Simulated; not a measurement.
# CdAg: element swaps in one structure

Method: DFT PBE, scalar-relativistic, plane waves, PAW.

### Step 1. Starting point

It takes space group R-3m (No. 166, trigonal). Conventional cell: a = 3.062 Å, b = 3.062 Å, c = 14.439 Å, α = 90.00°, β = 90.00°, γ = 120.00°. Cd (site symmetry -3m) is surrounded by 6 Ag at 2.99 Å and 6 Cd at 3.06 Å. Ag (site symmetry -3m) is surrounded by 6 Cd at 2.99 Å and 6 Ag at 3.06 Å.

Coordinates:

```xyz
2
Lattice="1.5309 0.8838 4.8129 -1.5309 0.8838 4.8129 0.0000 -1.7677 4.8129" Properties=species:S:1:pos:R:3 pbc="T T T"
Cd    0.0000    0.0000    7.2194
Ag    0.0000    0.0000    0.0000
```

It goes back to a database entry, which need not be the stable form.

It is the result of an earlier relaxation at this level (volume 19.54 Å³/atom; gap on the mesh: none (metal)).

### Step 2. Swap Cd → Pb

AgPb starts from the relaxed positions of CdAg, with all lengths scaled by 1.005 from the atoms' radii.

### Step 3. A first look on a coarse mesh (AgPb)

Input file input.yaml:

```yaml
crystal:
  lattice:
    - [1.5380798231, 0.8880107999, 4.8356383009]
    - [-1.5380798231, 0.8880107999, 4.8356383009]
    - [0.0, -1.7760215998, 4.8356383009]
  atoms:
    - { symbol: Pb, position: [0.5, 0.5, 0.5] }
    - { symbol: Ag, position: [0.0, 0.0, 0.0] }
basis:
  ecutwfc: 420
kpoints:
  mp_grid: { grid: [6, 6, 6] }
hamiltonian:
  xc: pbe
scf:
  occupations: { method: gaussian, width: 0.1 }
output:
  forces: true
  stress: true
  eigenvalues: true
```

Run with:

```sh
> dft run input.yaml --threads 1 --pin off --max-ram 1331MiB --backend cpu --events-out ev --progress --plain --runs-dir out
```

What time and memory should one allow on 1 thread of an Arm CPU, shared host?

About 1.8 s, with a peak of 0.31 GiB.
